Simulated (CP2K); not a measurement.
# CH4AlFOSi (SMILES [F][Al]1[CH2][SiH2][O]1) at AM1

What is the energy change on altering one bond length of CH4AlFOSi at AM1? 

Program for the calculation: CP2K 2026.2.

2 further runs of the same task are left out: 2 set aside as unsound or not needed.

## 1. The system as given

CH4AlFOSi has 9 atoms, charge 0, and is taken as a singlet. SMILES: `[F][Al]1[CH2][SiH2][O]1`. The shape comes from GFN2-xTB, which is rough for such elements, and wasn't checked as a minimum.

Bond lengths: F1–Al2 1.646 Å, Al2–C3 2.022 Å, C3–Si4 1.935 Å, Al2–O5 1.729 Å, Si4–O5 1.655 Å, C3–H6 1.088 Å, C3–H7 1.088 Å, Si4–H8 1.457 Å, Si4–H9 1.457 Å. Some angles: F1–Al2–C3 145.3°, F1–Al2–O5 126.1°, C3–Al2–O5 88.6°, Al2–C3–Si4 80.1°, C3–Si4–O5 93.8°, Al2–O5–Si4 97.6°, Al2–C3–H6 118.7°, Al2–C3–H7 118.5°, Si4–C3–H6 115.7°, Si4–C3–H7 115.6°.

## 2. Energy and gradient at AM1

The input, calc.inp:

```
&GLOBAL
  PROJECT calc
  RUN_TYPE ENERGY_FORCE
  PRINT_LEVEL MEDIUM
&END GLOBAL

&FORCE_EVAL
  METHOD QUICKSTEP
  &DFT
    &QS
      METHOD AM1
      EPS_DEFAULT 1.0E-10
      &SE
        &COULOMB
          CUTOFF [angstrom] 50
          RC_RANGE [angstrom] 0
        &END COULOMB
        &EXCHANGE
          CUTOFF [angstrom] 50
          RC_RANGE [angstrom] 0
        &END EXCHANGE
      &END SE
    &END QS
    &POISSON
      PERIODIC NONE
      POISSON_SOLVER ANALYTIC
    &END POISSON
    &SCF
      SCF_GUESS ATOMIC
      EPS_SCF 1.0E-07
      MAX_SCF 100
      ADDED_MOS 2
      &DIAGONALIZATION
        ALGORITHM STANDARD
      &END DIAGONALIZATION
      &MIXING
        METHOD DIRECT_P_MIXING
        ALPHA 0.4
      &END MIXING
    &END SCF
    ! extra output
    &PRINT
      &MOMENTS
        PERIODIC F
        REFERENCE COM
        MAX_MOMENT 1
      &END MOMENTS
      &MO ON
        ENERGIES T
        OCCUPATION_NUMBERS T
        NDIGITS 6
        &EACH
          QS_SCF 0
        &END EACH
        ADD_LAST NUMERIC
      &END MO
      &HIRSHFELD OFF
      &END HIRSHFELD
    &END PRINT
  &END DFT
  &SUBSYS
    &CELL
      ABC 11.3 10.4 13.1
      PERIODIC NONE
    &END CELL
    &COORD
      UNIT bohr
      F     -1.5669987    -0.9494551    -5.6837104
      Al    -0.8347298    -0.4512099    -2.7027997
      C      2.0190023    -0.0655546    -0.1899175
      Si    -0.8471075     0.3625062     2.0406208
      O     -2.9452704     0.0034015    -0.2507289
      H      3.2169753    -1.6913805     0.1990260
      H      3.2627822     1.5636350    -0.3590291
      H     -1.1884677    -1.6690250     3.8666820
      H     -1.1162045     2.8970635     3.0798378
    &END COORD
    &TOPOLOGY
      &CENTER_COORDINATES
      &END CENTER_COORDINATES
    &END TOPOLOGY
  &END SUBSYS
  ! extra output
  &PRINT
    &FORCES ON
    &END FORCES
  &END PRINT
&END FORCE_EVAL
```

Command:

```
$ OMP_NUM_THREADS=1 cp2k.psmp calc.inp > calc.out
```

The log of the run:

```text
CP2K| version string:                                       CP2K version 2026.2
[...]
 GLOBAL| Method name                                                        CP2K
[...]
 GLOBAL| Run type                                                   ENERGY_FORCE
[...]
                             - Atoms:                                          9
[...]
                             - Spherical basis functions:                     24
[...]
 Number of electrons:                                                         28
[...]
     1 P_Mix/Diag. 0.40E+00    0.0     0.74481799       -35.7503706898 -3.58E+01
[...]
    22 DIIS/Diag.  0.35E-07    0.0     0.00000003       -41.3294014715 -1.42E-14
  *** SCF run converged in    22 steps ***
  Core-core repulsion energy [eV]:                           1695.87003275184884
  Core Hamiltonian energy [eV]:                             -1856.37659704074031
  Two-electron integral energy [eV]:                        -1928.24728742507341
  Electronic energy [eV]:                                   -2820.50024075327701
  Total energy [eV]:                                        -1124.63020800142817
  Atomic reference energy [eV]:                              1118.21119630956741
  Heat of formation [kcal/mol]:                              -148.02593788174133
[...]
 SE_DIPOLE| Moment [Debye]         -2.09912880      -0.10538772      -0.82215484
 SE_DIPOLE| Derivative [a.u.]       0.00000000       0.00000000       0.00000000
 ENERGY| Total FORCE_EVAL ( QS ) energy [hartree]            -41.329401471452940
 FORCES| Atomic forces [hartree/bohr]
 FORCES|   Atom     x               y               z               |f|
 FORCES|      1  1.61317603E-02  1.07014622E-02  6.40986010E-02   6.69580886E-02
 FORCES|      2  1.07979239E-02 -9.20704267E-03 -5.28115393E-02   5.46847646E-02
 FORCES|      3 -4.66105341E-02  7.97988623E-04  1.02910329E-04   4.66174781E-02
 FORCES|      4  5.78152663E-02  9.42574905E-03  6.07351328E-02   8.43813137E-02
 FORCES|      5 -5.02828727E-02 -1.09850702E-02 -6.85540662E-02   8.57245533E-02
 FORCES|      6  1.85572009E-03 -1.14496631E-02 -4.16580038E-03   1.23244625E-02
 FORCES|      7  2.25811661E-03  9.35614662E-03 -7.74676045E-03   1.23551150E-02
 FORCES|      8  4.03610525E-03  2.46182610E-03  3.82364320E-03   6.08037668E-03
 FORCES|      9  3.99851447E-03 -1.10139664E-03  4.51787899E-03   6.13289679E-03
 FORCES| Sum     3.46944695E-16  1.38777878E-17  4.63171168E-16
 FORCES| Total atomic force                                       5.78870232E-16
[...]
```

Wall time 0.42 s (1 thread of Arm Neoverse N1, shared host); peak memory 0.14 GiB.

## 3. The distorted shape

The input, gas.inp:

```
&global
    project gas
    run_type ENERGY_FORCE
    print_level MEDIUM
&end

&force_eval
    method QS
    &dft
        charge 0
        multiplicity 1
        &qs
            method AM1
            eps_default 1.0E-10
            &se
                &coulomb
                    cutoff [angstrom] 50
                    rc_range [angstrom] 0
                &end
                &exchange
                    cutoff [angstrom] 50
                    rc_range [angstrom] 0
                &end
            &end
        &end
        &poisson
            periodic NONE
            poisson_solver ANALYTIC
        &end
        ! self-consistent field
        &scf
            scf_guess ATOMIC
            eps_scf 1.0E-07
            max_scf 100
            added_mos 2
            &diagonalization
                algorithm STANDARD
            &end
            &mixing
                method DIRECT_P_MIXING
                alpha 0.4
            &end
        &end
        &print
            &moments
                periodic F
                reference COM
                max_moment 1
            &end
            &mo ON
                energies T
                occupation_numbers T
                ndigits 6
                &each
                    qs_scf 0
                &end
                add_last NUMERIC
            &end
            &hirshfeld OFF
            &end
        &end
    &end
    &subsys
        ! box in angstrom
        &cell
            abc [angstrom] 11.3 10.4 14
            periodic NONE
        &end
        &coord
            UNIT bohr
            F     -2.0063430    -1.2483909    -7.4721850
            Al    -0.8347298    -0.4512099    -2.7027997
            C      2.0190023    -0.0655546    -0.1899175
            Si    -0.8471075     0.3625062     2.0406208
            O     -2.9452704     0.0034015    -0.2507289
            H      3.2169753    -1.6913805     0.1990260
            H      3.2627822     1.5636350    -0.3590291
            H     -1.1884677    -1.6690250     3.8666820
            H     -1.1162045     2.8970635     3.0798378
        &end
        &topology
            &center_coordinates
            &end
        &end
    &end
    ! extra output
    &print
        &forces ON
        &end
    &end
&end
```

Command:

```
$ OMP_NUM_THREADS=1 cp2k.psmp -i gas.inp > gas.out 2>&1
```

The log of the run:

```text
CP2K| version string:                                       CP2K version 2026.2
[...]
 GLOBAL| Method name                                                        CP2K
[...]
 GLOBAL| Run type                                                   ENERGY_FORCE
[...]
                             - Atoms:                                          9
[...]
                             - Spherical basis functions:                     24
[...]
 Number of electrons:                                                         28
[...]
     1 P_Mix/Diag. 0.40E+00    0.0     0.74338674       -35.9367807876 -3.59E+01
[...]
    27 DIIS/Diag.  0.68E-07    0.0     0.00000004       -41.1235611860 -8.53E-14
  *** SCF run converged in    27 steps ***
  Core-core repulsion energy [eV]:                           1554.36915523217567
  Core Hamiltonian energy [eV]:                             -1852.22387958844706
  Two-electron integral energy [eV]:                        -1642.34856925033637
  Electronic energy [eV]:                                   -2673.39816421361547
  Total energy [eV]:                                        -1119.02900898143957
  Atomic reference energy [eV]:                              1118.21119630956741
  Heat of formation [kcal/mol]:                               -18.85920973145479
[...]
 SE_DIPOLE| Moment [Debye]         -2.79208639      -0.70001841      -4.36014141
 SE_DIPOLE| Derivative [a.u.]       0.00000000       0.00000000       0.00000000
 ENERGY| Total FORCE_EVAL ( QS ) energy [hartree]            -41.123561186022599
 FORCES| Atomic forces [hartree/bohr]
 FORCES|   Atom     x               y               z               |f|
 FORCES|      1  2.18568837E-02  1.44520927E-02  8.65393370E-02   9.04192634E-02
 FORCES|      2  2.49308519E-04 -1.12523388E-02 -6.57567135E-02   6.67129872E-02
 FORCES|      3 -4.67800749E-02  5.01872588E-04 -1.64028247E-03   4.68115136E-02
 FORCES|      4  5.81914467E-02  1.01472161E-02  6.49847178E-02   8.78192690E-02
 FORCES|      5 -4.66368595E-02 -1.27108429E-02 -7.82835187E-02   9.20047362E-02
 FORCES|      6  2.26854329E-03 -1.19618143E-02 -4.61962979E-03   1.30219918E-02
 FORCES|      7  2.68256400E-03  9.67635329E-03 -8.34306620E-03   1.30550648E-02
 FORCES|      8  4.10413805E-03  2.42842676E-03  3.20057009E-03   5.74324425E-03
 FORCES|      9  4.06405010E-03 -1.28096536E-03  3.91858582E-03   5.78901462E-03
 FORCES| Sum    -1.03042574E-15 -2.77555756E-17 -1.45716772E-16
 FORCES| Total atomic force                                       1.04104801E-15
[...]
```

It took 0.42 s on 1 thread of Arm Neoverse N1, shared host; peak memory 0.14 GiB.

## 4. Outcome

At AM1:

```
                                                          quantity            value
                                         first shape: total energy     -41.32940 Eh
                                        first shape: dipole moment           2.26 D
                                          first shape: HOMO energy        -10.46 eV
                                          first shape: LUMO energy         -0.08 eV
                                        first shape: HOMO–LUMO gap         10.38 eV
            first shape: heat of formation at this unrelaxed shape  -148.0 kcal/mol
                             first shape: largest force on an atom       4.408 eV/Å
                                     distorted shape: total energy     -41.12356 Eh
                                    distorted shape: dipole moment           5.22 D
                                      distorted shape: HOMO energy        -10.38 eV
                                      distorted shape: LUMO energy         -1.73 eV
                                    distorted shape: HOMO–LUMO gap          8.65 eV
        distorted shape: heat of formation at this unrelaxed shape   -18.9 kcal/mol
                         distorted shape: largest force on an atom       4.731 eV/Å
energy change with the F1–Al2 bond stretched from 1.646 to 2.633 Å         5.601 eV
```

What this shows: With the F1–Al2 bond stretched from 1.646 to 2.633 Å the energy rises by 5.60 eV (540 kJ/mol). The first shape isn't relaxed at this level, so the change isn't measured from a minimum. The largest force (first shape) is 4.41 eV/Å: the shape isn't a stationary point for this species at this level.
